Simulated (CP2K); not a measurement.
# CHBrF2 (SMILES FC(F)Br): a chain of runs

Wanted: a geometry optimisation (GFN1-xTB), then a short trajectory (GFN1-xTB) of CHBrF2. 

The results are computed with CP2K 2026.2.

2 further runs of the same task are left out: 2 set aside as unsound or not needed.

**1. Starting point**

CHBrF2 has 5 atoms, charge 0, and is taken as a singlet. SMILES: `FC(F)Br`. The coordinates come from a GFN2-xTB relaxation. The run starts from this shape.

Bond lengths: F1–C2 1.329 Å, C2–F3 1.329 Å, C2–Br4 1.951 Å, C2–H5 1.099 Å. Angles: F1–C2–F3 108.2°, F1–C2–Br4 109.4°, F3–C2–Br4 109.4°, F1–C2–H5 110.2°, F3–C2–H5 110.1°, Br4–C2–H5 109.4°.

**2. A structure relaxation at GFN1-xTB (run 1)**

File molecule.inp:

```
&GLOBAL
  PROJECT molecule
  RUN_TYPE GEO_OPT
  PRINT_LEVEL LOW
&END

&FORCE_EVAL
  METHOD QS
  &DFT
    # Quickstep
    &QS
      METHOD XTB
      EPS_DEFAULT 1.0E-10
      &XTB
        GFN_TYPE TBLITE
        &TBLITE
          METHOD GFN1
        &END
        CHECK_ATOMIC_CHARGES F
      &END
    &END
    &POISSON
      PERIODIC NONE
      POISSON_SOLVER ANALYTIC
    &END
    # SCF settings
    &SCF
      SCF_GUESS ATOMIC
      EPS_SCF 1.0E-07
      MAX_SCF 150
      ADDED_MOS 2
      &DIAGONALIZATION
        ALGORITHM STANDARD
      &END
      &MIXING
        METHOD DIRECT_P_MIXING
        ALPHA 0.4
      &END
      &SMEAR ON
        METHOD FERMI_DIRAC
        ELECTRONIC_TEMPERATURE [K] 300
      &END
    &END
    &PRINT
      &MOMENTS
        PERIODIC F
        REFERENCE COM
        MAX_MOMENT 1
      &END
      &MULLIKEN OFF
      &END
      &HIRSHFELD OFF
      &END
    &END
  &END
  # structure
  &SUBSYS
    &CELL
      ABC 10.4 9.7 10.1
      PERIODIC NONE
    &END
    &COORD
      F      5.875435     4.116315     6.091945
      C      5.845745     4.763055     4.930795
      F      6.406585     3.987485     4.008055
      Br     3.993415     5.122095     4.435235
      H      6.393445     5.712515     5.010595
    &END
  &END
&END

# ionic moves
&MOTION
  &GEO_OPT
    OPTIMIZER BFGS
    MAX_ITER 100
    MAX_FORCE 4.5E-04
    RMS_FORCE 3.0E-04
  &END
  &PRINT
    &TRAJECTORY
      &EACH
        GEO_OPT 1
      &END
    &END
    &FORCES ON
      &EACH
        GEO_OPT 1
      &END
    &END
    &RESTART OFF
    &END
    &RESTART_HISTORY OFF
    &END
  &END
&END
```

The run is started by

```
$ OMP_NUM_THREADS=1 cp2k.psmp molecule.inp > molecule.out
```

Standard output:

```text
CP2K| version string:                                       CP2K version 2026.2
[...]
 GLOBAL| Method name                                                        CP2K
[...]
 GLOBAL| Run type                                                        GEO_OPT
[...]
                             - Atoms:                                          5
[...]
                             - Spherical basis functions:                     23
[...]
 Number of electrons:                                                         26
[...]
  *** SCF run converged in    12 steps ***
[...]
 ENERGY| Total FORCE_EVAL ( QS ) energy [hartree]            -16.816419376150630
[...]
 OPT| Step number                                                              0
[...]
 OPT| Total energy [hartree]                                      -16.8164193762
[...]
 OPT| Step number                                                              2
[...]
 OPT| Total energy [hartree]                                      -16.8165718489
[...]
 OPT| Step number                                                              3
[...]
 OPT| Total energy [hartree]                                      -16.8165725577
[...]
 ***                    GEOMETRY OPTIMIZATION COMPLETED                      ***
[...]
  *** SCF run converged in     1 steps ***
[...]
  Fermi energy:                                                -0.30992967828426
[...]
 TB_DIPOLE| Moment [Debye]         -0.07202797       1.77200989      -0.12840175
 TB_DIPOLE| Derivative [a.u.]       0.00000000       0.00000000       0.00000000
 ENERGY| Total FORCE_EVAL ( QS ) energy [hartree]            -16.816572557684722
[...]
```

It took 1.4 s on 1 thread of AMD EPYC 7R43 (Zen 3), shared host; peak memory 0.18 GiB.

The path in brief:

| step | energy from the first frame kept (eV) | largest force (eV/Å) |
| --- | --- | --- |
| 1 | 0.0000 | 0.1467 |
| 2 | -0.0009 | 0.0298 |
| 3 | -0.0009 | 0.0111 |
| 4 | -0.0009 | 0.0111 |

After the run. Bond lengths: F1–C2 1.329 Å, C2–F3 1.329 Å, C2–Br4 1.943 Å, C2–H5 1.094 Å. Angles: F1–C2–F3 108.3°, F1–C2–Br4 109.4°, F3–C2–Br4 109.4°, F1–C2–H5 109.1°, F3–C2–H5 109.1°, Br4–C2–H5 111.4°.

**3. Molecular dynamics at GFN1-xTB (LANGEVIN dynamics) (run 2)**

File qs.inp:

```
&GLOBAL
  PROJECT_NAME qs
  RUN_TYPE MD
  PRINT_LEVEL LOW
  SEED 2352
&END GLOBAL

&FORCE_EVAL
  METHOD QS
  &DFT
    &QS
      METHOD XTB
      EPS_DEFAULT 1.0E-10
      &XTB
        GFN_TYPE TBLITE
        &TBLITE
          METHOD GFN1
        &END TBLITE
        CHECK_ATOMIC_CHARGES F
      &END XTB
    &END QS
    &POISSON
      PERIODIC NONE
      POISSON_SOLVER ANALYTIC
    &END POISSON
    &SCF
      SCF_GUESS ATOMIC
      EPS_SCF 1.0E-07
      MAX_SCF 150
      ADDED_MOS 2
      &DIAGONALIZATION
        ALGORITHM STANDARD
      &END DIAGONALIZATION
      &MIXING
        METHOD DIRECT_P_MIXING
        ALPHA 0.4
      &END MIXING
      &SMEAR ON
        METHOD FERMI_DIRAC
        ELECTRONIC_TEMPERATURE [K] 300
      &END SMEAR
    &END SCF
    &PRINT
      &MOMENTS
        PERIODIC F
        REFERENCE COM
        MAX_MOMENT 1
      &END MOMENTS
      &MULLIKEN OFF
      &END MULLIKEN
      &HIRSHFELD OFF
      &END HIRSHFELD
    &END PRINT
  &END DFT
  &SUBSYS
    &CELL
      ABC 10.4 9.7 10.1
      PERIODIC NONE
    &END CELL
    &COORD
      F      5.874070     4.128131     6.092431
      C      5.839165     4.770902     4.929320
      F      6.405868     3.998602     4.007569
      Br     3.991640     5.115178     4.436631
      H      6.408361     5.701398     5.016619
    &END COORD
  &END SUBSYS
&END FORCE_EVAL

&MOTION
  &MD
    ENSEMBLE LANGEVIN
    STEPS 50
    TIMESTEP 0.5
    TEMPERATURE 300
    &LANGEVIN
      GAMMA 0.01
    &END LANGEVIN
  &END MD
  &PRINT
    &TRAJECTORY
      &EACH
        MD 1
      &END EACH
    &END TRAJECTORY
    &FORCES ON
      &EACH
        MD 1
      &END EACH
    &END FORCES
    &RESTART OFF
    &END RESTART
    &RESTART_HISTORY OFF
    &END RESTART_HISTORY
  &END PRINT
&END MOTION
```

The run is started by

```
$ OMP_NUM_THREADS=1 cp2k.psmp qs.inp > qs.out
```

Standard output:

```text
CP2K| version string:                                       CP2K version 2026.2
[...]
 GLOBAL| Method name                                                        CP2K
[...]
 GLOBAL| Run type                                                             MD
[...]
                             - Atoms:                                          5
[...]
                             - Spherical basis functions:                     23
[...]
 Number of electrons:                                                         26
[...]
  *** SCF run converged in    12 steps ***
[...]
 ENERGY| Total FORCE_EVAL ( QS ) energy [hartree]            -16.816572557310341
[...]
 MD| Step number                                                               1
[...]
  *** SCF run converged in     8 steps ***
[...]
  Fermi energy:                                                -0.32048613883525
[...]
 TB_DIPOLE| Moment [Debye]          0.07988034       1.56397360      -0.09761487
 TB_DIPOLE| Derivative [a.u.]       0.00001251       0.00014068       0.00013590
 ENERGY| Total FORCE_EVAL ( QS ) energy [hartree]            -16.811589129209949
[...]
 MD| Temperature [K]                             383.801379           294.227246
[...]
```

Wall time 2.5 s (1 thread of AMD EPYC 7R43 (Zen 3), shared host); peak memory 0.19 GiB.

The path in brief:

| step | potential energy change (eV) | largest force (eV/Å) | temperature (K) |
| --- | --- | --- | --- |
| 0 | 0.0000 | 0.0111 | 300 |
| 3 | 0.0172 | 0.7566 | 277 |
| 6 | 0.0481 | 1.0319 | 255 |
| 9 | 0.0717 | 0.9376 | 195 |
| 12 | 0.0996 | 1.0372 | 214 |
| 15 | 0.1277 | 1.3118 | 187 |
| 18 | 0.1209 | 1.2193 | 213 |
| 21 | 0.0910 | 1.1264 | 346 |
| 24 | 0.0724 | 1.1467 | 390 |
| 27 | 0.0645 | 1.2824 | 464 |
| 30 | 0.0655 | 1.1014 | 477 |
| 33 | 0.0991 | 1.0934 | 368 |
| 36 | 0.1451 | 1.3779 | 210 |
| 39 | 0.1708 | 1.5873 | 187 |
| 42 | 0.1779 | 1.8072 | 237 |
| 45 | 0.1766 | 2.0240 | 277 |
| 48 | 0.1594 | 1.9660 | 354 |
| 50 | 0.1356 | 1.6990 | 384 |

**4. Outcome**

| quantity | value |
| --- | --- |
| run 1, GFN1-xTB: total energy at the end | -16.81657 Eh |
| run 1, GFN1-xTB: dipole moment (from atomic charges alone) | 1.78 D |
| run 2, GFN1-xTB: potential energy of the last frame | -16.81159 Eh |

In words: The dipole (run 1, GFN1-xTB) comes from point charges on the atoms alone, without atomic dipoles, so it is partial. The optimisation (run 1, GFN1-xTB) took 3 steps and changed the energy by -0.004 eV. The run spans only 25 fs, so it is not equilibrated: the temperature averages 329 K over its second half, against 300 K at the start.
